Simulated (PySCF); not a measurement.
**[MoO2]+: doublet, from a bent start**

The task is one start of a wider search on [MoO2]+: the doublet, built as bent. It is relaxed, tested by its Hessian and followed downhill if it is a saddle.

Program: PySCF 2.14.0. Level of theory: PBE0, basis Mo def2-TZVP with ECP28, O def2-TZVP, scalar-relativistic core potentials, no spin–orbit coupling, density fitting. These are calculated values, not measurements.

## 1. The system as given

3 atoms, charge 1, spin multiplicity 2.

Bond lengths: Mo1–O2 1.744 Å, Mo1–O3 1.744 Å. Angles: O2–Mo1–O3 110.0°.

Coordinates in bohr (charge 1 multiplicity 2):
```
Mo    0.0000    0.0000   -0.4656
O     2.7002    0.0000    1.4250
O    -2.7002    0.0000    1.4250
```

## 2. Relaxation: bent start, doublet

The steps below are one call of a driver around PySCF. For each, scf.py gives the equivalent set-up of the SCF; relaxations use the driver's own optimiser. Before each start the driver seeks the lowest SCF state from one or more starting densities and follows internal instabilities, so scf.py alone need not reach the same state.

The program finds C2v symmetry in the start, which this walk keeps. The walk stops when the largest gradient is under 0.0003 Eh/bohr and the energy has settled too.

Input file scf.py:

```python
from pyscf import gto, scf, dft
mol = gto.M(atom='''
Mo     0.000000     0.000000    -0.246397
O      1.428900    -0.000000     0.754103
O     -1.428900     0.000000     0.754103''',
    basis={'Mo': 'def2-TZVP', 'O': 'def2-TZVP'},
    ecp={'Mo': 'def2-TZVP'},
    charge=1, spin=1)
mf = dft.UKS(mol, xc='PBE0')
mf.grids.atom_grid = (50, 194)
aux = {'Mo': 'def2-universal-JKFIT', 'O': 'def2-universal-JKFIT'}
mf = mf.density_fit(auxbasis=aux)
mf.kernel()
```

Energy and gradient, step by step:

```
step  energy (Eh)  change (kJ/mol)  largest symmetric gradient (Eh/bohr)
   0  -218.218073             0.00                               0.10151
   1  -218.235722           -46.34                               0.05422
   2  -218.238237           -52.94                               0.01408
   3  -218.238405           -53.38                               0.00033
   4  -218.238406           -53.38                               0.00004
```

The walk needed 62 s of wall time on 4 threads, shared host.

End point (C2v, 4 steps, 53.4 kJ/mol gained): Mo–O 1.643 Å (×2); O–Mo–O 105.6°.

## 3. Vibrations and properties at this point

The point is checked on the finer grid, and tightened if its gradient asks for it. The Hessian and the dipole derivatives come from central differences of analytic gradients, with steps of 0.01 bohr.

scf.py: that of step 2 with these lines changed.

```diff
@@ -3,3 +3,3 @@
-Mo     0.000000     0.000000    -0.246397
-O      1.428900    -0.000000     0.754103
-O     -1.428900     0.000000     0.754103''',
+Mo    -0.000000     0.000000    -0.244827
+O      1.308635    -0.000000     0.749296
+O     -1.308635     0.000000     0.749296''',
@@ -10 +10 @@
-mf.grids.atom_grid = (50, 194)
+mf.grids.atom_grid = (75, 302)
```

The driver hands on the density of the step before, so the log starts near convergence.

SCF at the final geometry:

```text
init E= -218.238468306577
[... the frontier-level lines of each cycle are left out ...]
cycle= 1 E= -218.238468306325  delta_E= 2.52e-10  |g|= 2.85e-05  |ddm|= 1.79e-05
cycle= 2 E= -218.238468302045  delta_E= 4.28e-09  |g|= 0.000113  |ddm|= 5.81e-05
cycle= 3 E= -218.238468306632  delta_E= -4.59e-09  |g|= 2.4e-06  |ddm|= 4.62e-05
cycle= 4 E= -218.238468306635  delta_E= -3.41e-12  |g|= 1.82e-06  |ddm|= 1.85e-06
Extra cycle  E= -218.238468306628  delta_E= 7.62e-12  |g|= 5.57e-06  |ddm|= 4.12e-06
converged SCF energy = -218.238468306628  <S^2> = 0.76395996  2S+1 = 2.0139116
```

The whole step took 2.4 min.

Geometry: C2v; Mo–O 1.643 Å (×2); O–Mo–O 105.6°.

Modes, for the most abundant isotopes:

```
symmetry  ω (cm⁻¹)  IR (km/mol)  μ (u)
      a1       372          0.3  17.89
      b2      1042          158  18.68
      a1      1119         23.0  17.78
```

Every mode is real; the point is a minimum.

Properties at this point:

```
Dipole moment about the centre of mass                          : 5.10 D
Highest occupied level                                          : -13.91 eV
Lowest empty level                                              : -10.73 eV
Rotational constants                                            : 0.7074, 0.3077, 0.2144 cm⁻¹
Zero-point energy                                               : 15.2 kJ/mol
Principal polarisabilities                                      : 25.2, 38.4, 39.3 bohr³
Principal traceless quadrupole moments about the centre of mass : -4.12, 0.70, 3.43 D Å
Entropy at 298.15 K and 1 bar (electronic part: spin only)      : 271.1 J/(mol K)
Heat capacity Cp at 298.15 K                                    : 42.2 J/(mol K)
Enthalpy at 298.15 K above 0 K                                  : 10.94 kJ/mol
Rotational symmetry number                                      : 2
Spin squared ⟨S²⟩                                               : 0.764
```

Populations by atom (charges in e):

| atom | Mulliken | Löwdin | polar tensor | spin (Mulliken) | Mayer order to Mo1 |
| --- | --- | --- | --- | --- | --- |
| Mo1 | 1.67 | 1.20 | 1.96 | 1.04 | – |
| O2,3 | -0.33 | -0.10 | -0.48 | -0.02 | 2.21 |

Outer orbital energies (eV). α occupied: -32.91, -19.55, -19.26, -18.48, -18.01, -17.85, -16.06, -13.91; empty: -10.73, -9.89, -9.24, -7.06. β occupied: -33.09, -32.95, -19.46, -18.98, -18.46, -17.90, -17.37, -16.15; empty: -10.29, -9.97, -9.54, -8.92.

Mulliken populations on Mo1 (outside its core potential): s 2.27, p 6.05, d 3.94, f 0.07.

## 4. Results

```
                                          quantity                             value
                                           minimum                      doublet, C2v
                                          geometry  Mo–O 1.643 Å (×2); O–Mo–O 105.6°
                                wavenumbers (cm⁻¹)    372 (a1), 1042 (b2), 1119 (a1)
                    dipole moment (centre of mass)                            5.10 D
highest occupied, lowest empty level (either spin)                 -13.91, -10.73 eV
                        polar-tensor charge of Mo1                           +1.96 e
                                 zero-point energy                       15.2 kJ/mol
                               entropy at 298.15 K                   271.1 J/(mol K)
                                              ⟨S²⟩                             0.764
```

The molecule stays C2v, as typed, and the end point is a minimum. The strongest infrared band lies at 1042 cm⁻¹ (b2, stretch). Most of the spin sits on Mo1 (Mulliken spin 1.04, against 1 for the whole molecule). Other starts or spin states, not run here, may lie lower. Open d and f shells are described by one determinant, and the ground state may have another occupation or spin.

The search up to here took 5 min.
